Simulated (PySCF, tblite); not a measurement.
# C5H5NO: tautomers, NMR shifts, electronic excitations, part 3 of 3

tblite 0.8.0 and PySCF 2.14.0. Atoms count from 0.

## (19) Spectra of the species

What the job is given:

```
{"job": {"kind": "ta", "tautomers": ["O=C1C=NC=CC1"], "geom": {"xc": "PBE0", "basis": "def2-SVP", "d3": "d3bj", "grid": 1}, "hess": 1, "level": {"xc": "PBE0", "basis": "def2-TZVP", "d3": "d3bj", "solvents": ["tetrahydrofuran"]}, "spectra": true}, "charge": 0, "multiplicity": 1}
O      2.263299     0.635147    -0.207146
C      0.988209     0.218828    -0.093651
C     -0.032373     1.168849    -0.016256
C     -1.341972     0.720731     0.104634
C     -1.590015    -0.652794     0.143747
N     -0.620050    -1.558591     0.067427
C      0.631284    -1.135746    -0.048669
H      2.845955    -0.131414    -0.251239
H      0.218671     2.231111    -0.050960
H     -2.168184     1.432312     0.169878
H     -2.613271    -1.031528     0.241211
H      1.416102    -1.903969    -0.111915
```

The log of the run:

```text
nmr Oc1cccnc1 +0: GIAO PBE0/pcSseg-1 NMR shielding, non-relativistic, gas phase
nmr O=C1C=NC=CC1 +0: GIAO PBE0/pcSseg-1 NMR shielding, non-relativistic, gas phase
uv Oc1cccnc1 +0: TDDFT PBE0/def2-SVPD, vertical, gas phase, core orbitals frozen in the response
uv O=C1C=NC=CC1 +0: TDDFT PBE0/def2-SVPD, vertical, gas phase, core orbitals frozen in the response
```

Wall time 1.8 min (1 thread of Arm Neoverse N1, shared host); peak memory 0.78 GiB.

This step only lists the spectra that were run on the species above.

## (20) Single point (C₅H₅NO): B3LYP-D3(BJ)/cc-pVDZ

Geometry: PBE0-D3(BJ)/def2-SVP.

The job, as its differences from that of step 19:

```diff
@@ -1,2 +1,2 @@
-{"job": {"kind": "ta", "tautomers": ["O=C1C=NC=CC1"], "geom": {"xc": "PBE0", "basis": "def2-SVP", "d3": "d3bj", "grid": 1}, "hess": 1, "level": {"xc": "PBE0", "basis": "def2-TZVP", "d3": "d3bj", "solvents": ["tetrahydrofuran"]}, "spectra": true}, "charge": 0, "multiplicity": 1}
+{"job": {"kind": "sp", "xc": "B3LYP", "basis": "cc-pVDZ", "d3": "d3bj", "grid": 2}, "charge": 0, "multiplicity": 1}
 O      2.263299     0.635147    -0.207146
```

The log of the run:

```text
coarse grid: 10680 points
cycle   1  E = -323.4438729524  dE =  1.296e+00  |g| = 6.351e-01  |ddm| = 7.205e+00
cycle   2  E = -323.3586161362  dE =  8.526e-02  |g| = 9.341e-01  |ddm| = 2.302e+00
cycle   3  E = -323.5231254557  dE = -1.645e-01  |g| = 1.126e-01  |ddm| = 1.278e+00
cycle   4  E = -323.5259335199  dE = -2.808e-03  |g| = 3.487e-02  |ddm| = 2.286e-01
cycle   5  E = -323.5262023428  dE = -2.688e-04  |g| = 1.135e-02  |ddm| = 6.402e-02
cycle   6  E = -323.5262287165  dE = -2.637e-05  |g| = 5.876e-03  |ddm| = 2.547e-02
cycle   7  E = -323.5262372915  dE = -8.575e-06  |g| = 1.355e-03  |ddm| = 9.427e-03
final grid: 105104 points
cycle   8  E = -323.5446550962  dE = -2.434e-05  |g| = 5.036e-03  |ddm| = 4.960e-02
cycle   9  E = -323.5446494731  dE =  5.623e-06  |g| = 7.044e-03  |ddm| = 2.085e-02
cycle  10  E = -323.5446613752  dE = -1.190e-05  |g| = 1.531e-03  |ddm| = 1.187e-02
cycle  11  E = -323.5446619437  dE = -5.685e-07  |g| = 2.220e-04  |ddm| = 2.461e-03
cycle  12  E = -323.5446619537  dE = -9.980e-09  |g| = 1.171e-04  |ddm| = 4.694e-04
cycle  13  E = -323.5446619570  dE = -3.330e-09  |g| = 1.948e-05  |ddm| = 1.877e-04
converged SCF energy = -323.5446619570
```

Wall time 8.9 s (1 thread of Arm Neoverse N1, shared host).

## (21) Single point (C₅H₅NO, O=C1C=NC=CC1): B3LYP-D3(BJ)/cc-pVDZ

Geometry: PBE0-D3(BJ)/def2-SVP.

What the job is given:

```
{"job": {"kind": "sp", "xc": "B3LYP", "basis": "cc-pVDZ", "d3": "d3bj", "grid": 2}, "charge": 0, "multiplicity": 1}
O      1.881798    -1.673784     0.053691
C      1.051153    -0.794098     0.030633
C      1.448602     0.641203     0.002854
N      0.630760     1.625030    -0.038684
C     -0.743822     1.380201    -0.054528
C     -1.289375     0.152886    -0.025651
C     -0.437245    -1.066233     0.021048
H      2.530051     0.836275     0.015612
H     -1.366288     2.277756    -0.091961
H     -2.376260     0.035641    -0.037500
H     -0.653030    -1.732881    -0.834373
H     -0.674582    -1.682922     0.907420
```

The log of the run:

```text
coarse grid: 10680 points
cycle   1  E = -323.3402654717  dE =  1.243e+00  |g| = 8.400e-01  |ddm| = 7.009e+00
cycle   2  E = -322.7548435110  dE =  5.854e-01  |g| = 1.868e+00  |ddm| = 3.777e+00
cycle   3  E = -323.4799542977  dE = -7.251e-01  |g| = 1.788e-01  |ddm| = 2.738e+00
cycle   4  E = -323.4852385672  dE = -5.284e-03  |g| = 1.168e-01  |ddm| = 4.503e-01
cycle   5  E = -323.4879958565  dE = -2.757e-03  |g| = 4.693e-02  |ddm| = 1.958e-01
cycle   6  E = -323.4885245589  dE = -5.287e-04  |g| = 7.769e-03  |ddm| = 7.374e-02
cycle   7  E = -323.4885358663  dE = -1.131e-05  |g| = 3.303e-03  |ddm| = 1.281e-02
cycle   8  E = -323.4885384605  dE = -2.594e-06  |g| = 1.075e-03  |ddm| = 5.553e-03
final grid: 105104 points
cycle   9  E = -323.5089994850  dE = -1.885e-05  |g| = 5.125e-03  |ddm| = 4.457e-02
cycle  10  E = -323.5089845293  dE =  1.496e-05  |g| = 9.714e-03  |ddm| = 2.128e-02
cycle  11  E = -323.5090055553  dE = -2.103e-05  |g| = 1.766e-03  |ddm| = 1.370e-02
cycle  12  E = -323.5090062222  dE = -6.669e-07  |g| = 1.853e-04  |ddm| = 2.864e-03
cycle  13  E = -323.5090062256  dE = -3.394e-09  |g| = 1.359e-04  |ddm| = 4.463e-04
cycle  14  E = -323.5090062305  dE = -4.812e-09  |g| = 3.097e-05  |ddm| = 2.346e-04
converged SCF energy = -323.5090062305
```

Wall time 9.1 s (1 thread of Arm Neoverse N1, shared host).

## (22) Tautomers: B3LYP-D3(BJ)/cc-pVDZ

This step combines the energies above: geometries from PBE0-D3(BJ)/def2-SVP, zero-point and thermal terms from PBE0-D3(BJ)/def2-SVP.

What the job is given:

```
{"job": {"kind": "ta", "tautomers": ["O=C1C=NC=CC1"], "geom": {"xc": "PBE0", "basis": "def2-SVP", "d3": "d3bj", "grid": 1}, "hess": 1, "level": {"xc": "B3LYP", "basis": "cc-pVDZ", "d3": "d3bj"}}, "charge": 0, "multiplicity": 1}
O      2.263299     0.635147    -0.207146
C      0.988209     0.218828    -0.093651
C     -0.032373     1.168849    -0.016256
C     -1.341972     0.720731     0.104634
C     -1.590015    -0.652794     0.143747
N     -0.620050    -1.558591     0.067427
C      0.631284    -1.135746    -0.048669
H      2.845955    -0.131414    -0.251239
H      0.218671     2.231111    -0.050960
H     -2.168184     1.432312     0.169878
H     -2.613271    -1.031528     0.241211
H      1.416102    -1.903969    -0.111915
```

Output (the driver's rows laid out field by field):

```text
tautomers, B3LYP-D3(BJ)/cc-pVDZ // PBE0-D3(BJ)/def2-SVP

row 1
  formula                 C5H5NO
  charge                  0
  multiplicity            1
  smiles                  Oc1cccnc1
  kept                    yes
  pieces                  1
  point_group             Cs
  electronic              0.0
  enthalpy                0.0
  free_energy             0.0
  share_gas               1.0

row 2
  formula                 C5H5NO
  charge                  0
  multiplicity            1
  smiles                  O=C1C=NC=CC1
  kept                    yes
  pieces                  1
  point_group             Cs
  electronic              93.61
  enthalpy                89.21
  free_energy             86.43
  share_gas               7.213e-16
```

Wall time 18 s (1 thread of Arm Neoverse N1, shared host).

Energies above the first form (kJ/mol, gas phase, 298 K for the thermal columns):

```csv
no.,tautomer,electronic,enthalpy,free energy
form 0,Oc1cccnc1,0.0,0.0,0.0
form 1,O=C1C=NC=CC1,93.6,89.2,86.4
```

Shares at 298 K in the gas phase: 0: 100 %, 1: 0 %.

## (23) Single point (C5H5NO): wB97M-D3(BJ)/6-31G

Geometry: PBE0-D3(BJ)/def2-SVP.

The job, as its differences from that of step 22:

```diff
@@ -1,2 +1,2 @@
-{"job": {"kind": "ta", "tautomers": ["O=C1C=NC=CC1"], "geom": {"xc": "PBE0", "basis": "def2-SVP", "d3": "d3bj", "grid": 1}, "hess": 1, "level": {"xc": "B3LYP", "basis": "cc-pVDZ", "d3": "d3bj"}}, "charge": 0, "multiplicity": 1}
+{"job": {"kind": "sp", "xc": "wB97M", "basis": "6-31G", "d3": "d3bj", "grid": 3, "scf": {"guess": "1e", "max_cycle": 100, "fallback": true}}, "charge": 0, "multiplicity": 1}
 O      2.263299     0.635147    -0.207146
```

The log of the run:

```text
final grid: 147616 points
cycle   1  E = -220.5790801926  dE =  6.245e+01  |g| = 7.868e+00  |ddm| = 1.457e+02
cycle   2  E = -240.0433585836  dE = -1.946e+01  |g| = 7.113e+00  |ddm| = 1.484e+02
cycle   3  E = -288.7588147641  dE = -4.872e+01  |g| = 8.004e+00  |ddm| = 3.971e+01
cycle   4  E = -318.5992220102  dE = -2.984e+01  |g| = 3.609e+00  |ddm| = 2.662e+01
cycle   5  E = -322.3627546525  dE = -3.764e+00  |g| = 1.917e+00  |ddm| = 7.206e+00
cycle   6  E = -323.1852831257  dE = -8.225e-01  |g| = 1.011e+00  |ddm| = 2.884e+00
cycle   7  E = -323.2946569901  dE = -1.094e-01  |g| = 8.303e-01  |ddm| = 6.930e-01
cycle   8  E = -323.3432914329  dE = -4.863e-02  |g| = 6.900e-01  |ddm| = 3.933e-01
cycle   9  E = -323.4810016212  dE = -1.377e-01  |g| = 2.047e-01  |ddm| = 9.616e-01
cycle  10  E = -323.4941361877  dE = -1.313e-02  |g| = 7.001e-02  |ddm| = 3.924e-01
cycle  11  E = -323.4954812442  dE = -1.345e-03  |g| = 1.260e-02  |ddm| = 9.499e-02
cycle  12  E = -323.4955556343  dE = -7.439e-05  |g| = 3.599e-03  |ddm| = 3.083e-02
cycle  13  E = -323.4955652396  dE = -9.605e-06  |g| = 1.148e-03  |ddm| = 1.387e-02
cycle  14  E = -323.4955658440  dE = -6.044e-07  |g| = 5.577e-04  |ddm| = 2.397e-03
cycle  15  E = -323.4955659737  dE = -1.297e-07  |g| = 1.084e-04  |ddm| = 1.206e-03
cycle  16  E = -323.4955659808  dE = -7.077e-09  |g| = 5.148e-05  |ddm| = 3.065e-04
converged SCF energy = -323.4955659808
```

Run time: 17 s. Hardware: 1 thread of Arm Neoverse N1, shared host.

## (24) Single point (C5H5NO): wB97M-D3(BJ)/6-31G in acetone

Geometry: PBE0-D3(BJ)/def2-SVP.

The job, as its differences from that of step 23:

```diff
@@ -1,2 +1,2 @@
-{"job": {"kind": "sp", "xc": "wB97M", "basis": "6-31G", "d3": "d3bj", "grid": 3, "scf": {"guess": "1e", "max_cycle": 100, "fallback": true}}, "charge": 0, "multiplicity": 1}
+{"job": {"kind": "sp", "xc": "wB97M", "basis": "6-31G", "d3": "d3bj", "grid": 3, "solvent": "acetone", "scf": {"guess": "1e", "max_cycle": 100, "fallback": true}}, "charge": 0, "multiplicity": 1}
 O      2.263299     0.635147    -0.207146
```

The log of the run:

```text
final grid: 147616 points
cycle   1  E = -267.2410796168  dE =  1.810e+01  |g| = 7.905e+00  |ddm| = 8.162e+01
cycle   2  E = -274.5120641420  dE = -7.271e+00  |g| = 7.296e+00  |ddm| = 8.264e+01
cycle   3  E = -320.8238784375  dE = -4.631e+01  |g| = 3.118e+00  |ddm| = 1.430e+01
cycle   4  E = -322.9886057723  dE = -2.165e+00  |g| = 1.397e+00  |ddm| = 4.547e+00
cycle   5  E = -323.4516894941  dE = -4.631e-01  |g| = 4.545e-01  |ddm| = 1.731e+00
cycle   6  E = -323.4733319142  dE = -2.164e-02  |g| = 3.662e-01  |ddm| = 5.618e-01
cycle   7  E = -323.4964218055  dE = -2.309e-02  |g| = 2.101e-01  |ddm| = 1.872e-01
cycle   8  E = -323.5080409901  dE = -1.162e-02  |g| = 7.983e-02  |ddm| = 2.272e-01
cycle   9  E = -323.5095377536  dE = -1.497e-03  |g| = 1.518e-02  |ddm| = 8.785e-02
cycle  10  E = -323.5096471636  dE = -1.094e-04  |g| = 4.964e-03  |ddm| = 3.129e-02
cycle  11  E = -323.5096606813  dE = -1.352e-05  |g| = 2.410e-03  |ddm| = 9.952e-03
cycle  12  E = -323.5096641510  dE = -3.470e-06  |g| = 8.662e-04  |ddm| = 5.962e-03
cycle  13  E = -323.5096646471  dE = -4.960e-07  |g| = 2.275e-04  |ddm| = 2.114e-03
cycle  14  E = -323.5096647150  dE = -6.790e-08  |g| = 7.546e-05  |ddm| = 8.787e-04
cycle  15  E = -323.5096647204  dE = -5.418e-09  |g| = 4.424e-05  |ddm| = 1.869e-04
converged SCF energy = -323.5096647204
```

It took 16 s on 1 thread of Arm Neoverse N1, shared host.

## (25) Single point (C₅H₅NO, O=C1C=NC=CC1): wB97M-D3(BJ)/6-31G

Geometry: PBE0-D3(BJ)/def2-SVP.

What the job is given:

```
{"job": {"kind": "sp", "xc": "wB97M", "basis": "6-31G", "d3": "d3bj", "grid": 3, "scf": {"guess": "1e", "max_cycle": 100, "fallback": true}}, "charge": 0, "multiplicity": 1}
O      1.881798    -1.673784     0.053691
C      1.051153    -0.794098     0.030633
C      1.448602     0.641203     0.002854
N      0.630760     1.625030    -0.038684
C     -0.743822     1.380201    -0.054528
C     -1.289375     0.152886    -0.025651
C     -0.437245    -1.066233     0.021048
H      2.530051     0.836275     0.015612
H     -1.366288     2.277756    -0.091961
H     -2.376260     0.035641    -0.037500
H     -0.653030    -1.732881    -0.834373
H     -0.674582    -1.682922     0.907420
```

The log of the run:

```text
final grid: 147616 points
cycle   1  E = -229.2615068104  dE =  5.228e+01  |g| = 7.751e+00  |ddm| = 1.608e+02
cycle   2  E = -249.6562207205  dE = -2.039e+01  |g| = 6.714e+00  |ddm| = 1.616e+02
cycle   3  E = -302.4216163765  dE = -5.277e+01  |g| = 7.397e+00  |ddm| = 2.072e+01
cycle   4  E = -322.6398060039  dE = -2.022e+01  |g| = 1.755e+00  |ddm| = 1.292e+01
cycle   5  E = -322.4817671074  dE =  1.580e-01  |g| = 2.157e+00  |ddm| = 5.334e+00
cycle   6  E = -323.4073809663  dE = -9.256e-01  |g| = 4.062e-01  |ddm| = 3.418e+00
cycle   7  E = -323.4191734954  dE = -1.179e-02  |g| = 3.773e-01  |ddm| = 3.883e-01
cycle   8  E = -323.4275775391  dE = -8.404e-03  |g| = 3.248e-01  |ddm| = 1.874e-01
cycle   9  E = -323.4468124630  dE = -1.923e-02  |g| = 2.101e-01  |ddm| = 3.316e-01
cycle  10  E = -323.4595215724  dE = -1.271e-02  |g| = 6.599e-02  |ddm| = 3.345e-01
cycle  11  E = -323.4612068355  dE = -1.685e-03  |g| = 2.413e-02  |ddm| = 1.118e-01
cycle  12  E = -323.4613920539  dE = -1.852e-04  |g| = 1.098e-02  |ddm| = 5.557e-02
cycle  13  E = -323.4614304867  dE = -3.843e-05  |g| = 3.571e-03  |ddm| = 2.672e-02
cycle  14  E = -323.4614372175  dE = -6.731e-06  |g| = 1.778e-03  |ddm| = 9.531e-03
cycle  15  E = -323.4614393348  dE = -2.117e-06  |g| = 4.213e-04  |ddm| = 7.552e-03
cycle  16  E = -323.4614394049  dE = -7.015e-08  |g| = 2.607e-04  |ddm| = 1.314e-03
cycle  17  E = -323.4614394341  dE = -2.919e-08  |g| = 5.211e-05  |ddm| = 7.424e-04
cycle  18  E = -323.4614394354  dE = -1.303e-09  |g| = 2.227e-05  |ddm| = 1.866e-04
converged SCF energy = -323.4614394354
```

Run time: 19 s. Hardware: 1 thread of Arm Neoverse N1, shared host.

## (26) Single point (C₅H₅NO, O=C1C=NC=CC1): wB97M-D3(BJ)/6-31G in acetone

Geometry: PBE0-D3(BJ)/def2-SVP.

The job, as its differences from that of step 25:

```diff
@@ -1,2 +1,2 @@
-{"job": {"kind": "sp", "xc": "wB97M", "basis": "6-31G", "d3": "d3bj", "grid": 3, "scf": {"guess": "1e", "max_cycle": 100, "fallback": true}}, "charge": 0, "multiplicity": 1}
+{"job": {"kind": "sp", "xc": "wB97M", "basis": "6-31G", "d3": "d3bj", "grid": 3, "solvent": "acetone", "scf": {"guess": "1e", "max_cycle": 100, "fallback": true}}, "charge": 0, "multiplicity": 1}
 O      1.881798    -1.673784     0.053691
```

The log of the run:

```text
final grid: 147616 points
cycle   1  E = -266.0339778000  dE =  1.850e+01  |g| = 7.047e+00  |ddm| = 1.094e+02
cycle   2  E = -264.8093456323  dE =  1.225e+00  |g| = 7.451e+00  |ddm| = 1.111e+02
cycle   3  E = -319.2932608885  dE = -5.448e+01  |g| = 3.236e+00  |ddm| = 1.811e+01
cycle   4  E = -322.8443623698  dE = -3.551e+00  |g| = 1.506e+00  |ddm| = 4.450e+00
cycle   5  E = -323.4275925386  dE = -5.832e-01  |g| = 3.795e-01  |ddm| = 1.424e+00
cycle   6  E = -323.4576306710  dE = -3.004e-02  |g| = 2.139e-01  |ddm| = 4.349e-01
cycle   7  E = -323.4702724077  dE = -1.264e-02  |g| = 9.078e-02  |ddm| = 2.581e-01
cycle   8  E = -323.4722644050  dE = -1.992e-03  |g| = 5.090e-02  |ddm| = 8.940e-02
cycle   9  E = -323.4733835876  dE = -1.119e-03  |g| = 1.423e-02  |ddm| = 7.236e-02
cycle  10  E = -323.4734797196  dE = -9.613e-05  |g| = 5.147e-03  |ddm| = 2.573e-02
cycle  11  E = -323.4734931022  dE = -1.338e-05  |g| = 2.486e-03  |ddm| = 9.104e-03
cycle  12  E = -323.4734967873  dE = -3.685e-06  |g| = 8.665e-04  |ddm| = 5.785e-03
cycle  13  E = -323.4734974857  dE = -6.984e-07  |g| = 5.240e-04  |ddm| = 2.880e-03
cycle  14  E = -323.4734976621  dE = -1.764e-07  |g| = 1.402e-04  |ddm| = 1.447e-03
cycle  15  E = -323.4734976708  dE = -8.641e-09  |g| = 7.307e-05  |ddm| = 3.982e-04
converged SCF energy = -323.4734976708
```

Run time: 17 s. Hardware: 1 thread of Arm Neoverse N1, shared host.

## (27) Tautomers: wB97M-D3(BJ)/6-31G

This step combines the energies above: geometries from PBE0-D3(BJ)/def2-SVP, zero-point and thermal terms from PBE0-D3(BJ)/def2-SVP.

What the job is given:

```
{"job": {"kind": "ta", "tautomers": ["O=C1C=NC=CC1"], "geom": {"xc": "PBE0", "basis": "def2-SVP", "d3": "d3bj", "grid": 1}, "hess": 1, "level": {"xc": "wB97M", "basis": "6-31G", "d3": "d3bj", "grid": 3, "scf": {"guess": "1e", "max_cycle": 100, "fallback": true}, "solvents": ["acetone"]}}, "charge": 0, "multiplicity": 1}
O      2.263299     0.635147    -0.207146
C      0.988209     0.218828    -0.093651
C     -0.032373     1.168849    -0.016256
C     -1.341972     0.720731     0.104634
C     -1.590015    -0.652794     0.143747
N     -0.620050    -1.558591     0.067427
C      0.631284    -1.135746    -0.048669
H      2.845955    -0.131414    -0.251239
H      0.218671     2.231111    -0.050960
H     -2.168184     1.432312     0.169878
H     -2.613271    -1.031528     0.241211
H      1.416102    -1.903969    -0.111915
```

Output (the driver's rows laid out field by field):

```text
tautomers, wB97M-D3(BJ)/6-31G // PBE0-D3(BJ)/def2-SVP

row 1
  formula                 C5H5NO
  charge                  0
  multiplicity            1
  smiles                  Oc1cccnc1
  kept                    yes
  pieces                  1
  point_group             Cs
  electronic              0.0
  enthalpy                0.0
  free_energy             0.0
  solution                acetone 0.0
  share_gas               1.0
  share_solution          acetone 1.0

row 2
  formula                 C5H5NO
  charge                  0
  multiplicity            1
  smiles                  O=C1C=NC=CC1
  kept                    yes
  pieces                  1
  point_group             Cs
  electronic              89.6
  enthalpy                85.19
  free_energy             82.41
  solution                acetone 87.77
  share_gas               3.651e-15
  share_solution          acetone 4.201e-16
```

Run time: 69 s. Hardware: 1 thread of Arm Neoverse N1, shared host.

Energies above the first form (kJ/mol, gas phase, 298 K for the thermal columns):

```csv
no.,tautomer,electronic,enthalpy,free energy
form 0,Oc1cccnc1,0.0,0.0,0.0
form 1,O=C1C=NC=CC1,89.6,85.2,82.4
```

Free energies in a continuum (kJ/mol, same sign): acetone: form 0 0.0, form 1 87.8.

Shares at 298 K in the gas phase: 0: 100 %, 1: 0 %.

## (28) What came out

This closing draws on all 3 parts.

| quantity | value |
| --- | --- |
| strongest single infrared mode (GFN2-xTB) | 1424 cm⁻¹, 160 km/mol |
| zero-point energy (GFN2-xTB) | 56.1 kcal/mol |
| point group | Cs |
| rotational constants (main isotopes) | 5.85, 2.70, 1.85 GHz |
| ΔH above the first form, form 0 (PBE0-D3(BJ)/def2-TZVP) | 0.0 kJ/mol |
| ΔH above the first form, form 1 (PBE0-D3(BJ)/def2-TZVP) | 96.1 kJ/mol |
| $^{13}$C shifts against TMS (PBE0/pcSseg-1) | 157.4, 147.0, 139.7, 129.3, 125.5 ppm |
| $^{1}$H shifts against TMS (PBE0/pcSseg-1) | 8.33, 8.13, 7.24, 7.16, 3.85 ppm |
| $^{17}$O shifts against H2O (PBE0/pcSseg-1) | 108.1 ppm |
| $^{15}$N shifts against NH3 (PBE0/pcSseg-1) | 367.1 ppm |
| lowest singlet (PBE0/def2-SVPD) | 4.86 eV (255 nm), f = 0.004 |
| brightest single state of those computed | state 4, 6.09 eV, f = 0.077 |
| ΔH above the first form, form 0 (B3LYP-D3(BJ)/cc-pVDZ) | 0.0 kJ/mol |
| ΔH above the first form, form 1 (B3LYP-D3(BJ)/cc-pVDZ) | 89.2 kJ/mol |
| ΔH above the first form, form 0 (wB97M-D3(BJ)/6-31G) | 0.0 kJ/mol |
| ΔH above the first form, form 1 (wB97M-D3(BJ)/6-31G) | 85.2 kJ/mol |

All 30 modes are real, so the xTB geometry is a minimum. The strongest single mode, at 1424 cm⁻¹, is spread over many atoms; the largest shares are those of C1, N5. GFN2-xTB is a fitted tight-binding method: band positions and strengths are rough. Its intensities can rank the bands wrongly. Relaxing lowered the energy by 0.030 eV in 2 steps; the close pair that moved most is C6–H11, from 1.085 to 1.100 Å (PBE0/def2-SVP). At PBE0-D3(BJ)/def2-TZVP the ΔH above the first form runs from 0.0 kJ/mol (form 0) to 96.1 kJ/mol (form 1). At PBE0/pcSseg-1: The widest tensor belongs to N5: span 716 ppm, with a paramagnetic part of -432 ppm. NICS(1)zz of -27 ppm above the planar ring from C1 marks a diatropic (aromatic) ring current. The lowest singlet, at 4.86 eV, is HOMO−1→LUMO 0.99 and is weak; of the 6 states computed, the strongest absorption comes from state 4 at 6.09 eV. At B3LYP-D3(BJ)/cc-pVDZ the ΔH above the first form runs from 0.0 kJ/mol (form 0) to 89.2 kJ/mol (form 1). At wB97M-D3(BJ)/6-31G the ΔH above the first form runs from 0.0 kJ/mol (form 0) to 85.2 kJ/mol (form 1).
